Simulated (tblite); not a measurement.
# C₄H₁₆BNSi₂: conformers and averaged spectra

Programs: PySCF 2.14.0 with density-fitted response routines of our own, and tblite 0.8.0. All values are computed, except where a source is named. Atoms count from 0 throughout.

### Step 1. The molecule as given

24 atoms, charge 0, multiplicity 1; geometry from: UFF geometry.

Bonds of the start (Å): B0–C1 1.62, B0–H8 1.18, B0–H9 1.19, C1–C2 1.52, C1–N3 1.48, C1–Si5 1.89, C2–H10 1.12, C2–H11 1.11, C2–H12 1.10, C6–C7 1.52, C6–H19 1.12, C6–H20 1.12, C7–H21 1.11, C7–H22 1.12, C7–H23 1.12, N3–H13 1.04, N3–Si4 1.82, Si4–H14 1.48, Si4–H15 1.47, Si4–H16 1.46, Si5–C6 1.88, Si5–H17 1.47, Si5–H18 1.47.

### Step 2. GFN2-xTB relaxation, conformer 1

The job: settings as JSON, then the geometry in Å.

```
{"job": {"xc": "GFN2-xTB", "basis": "xTB", "kind": "relax"}, "charge": 0, "multiplicity": 1}
B     -0.695500    -1.713700     0.660800
C     -0.756500    -0.361800    -0.234800
C     -1.693000    -0.556100    -1.422300
N     -1.108100     0.819700     0.589200
Si    -2.775300     0.823000     1.313900
Si     0.986700    -0.088600    -0.904400
C      2.182700     0.312400     0.488500
C      3.590100     0.561500    -0.043000
H      0.298100    -2.334300     0.803200
H     -1.703400    -2.159300     1.117600
H     -2.721200    -0.857200    -1.097800
H     -1.791500     0.389900    -2.001300
H     -1.332900    -1.345500    -2.098000
H     -1.039100     1.673000     0.004300
H     -2.925900     2.026900     2.154000
H     -3.785300     0.894200     0.251000
H     -2.994400    -0.358300     2.148400
H      1.447100    -1.296900    -1.613300
H      0.967100     1.045700    -1.835800
H      2.208500    -0.539600     1.211500
H      1.819800     1.221400     1.029100
H      3.580400     1.419600    -0.749000
H      4.274800     0.797900     0.807700
H      3.955200    -0.354200    -0.571800
```

Launch:

```console
$ OMP_NUM_THREADS=1 python ens_run.py task.json out
```

The driver reads the study from task.json and runs its stages one after another.

**Question.** How long does this first job take on 1 thread of Arm Neoverse N1, shared host?

About 4.5 s.
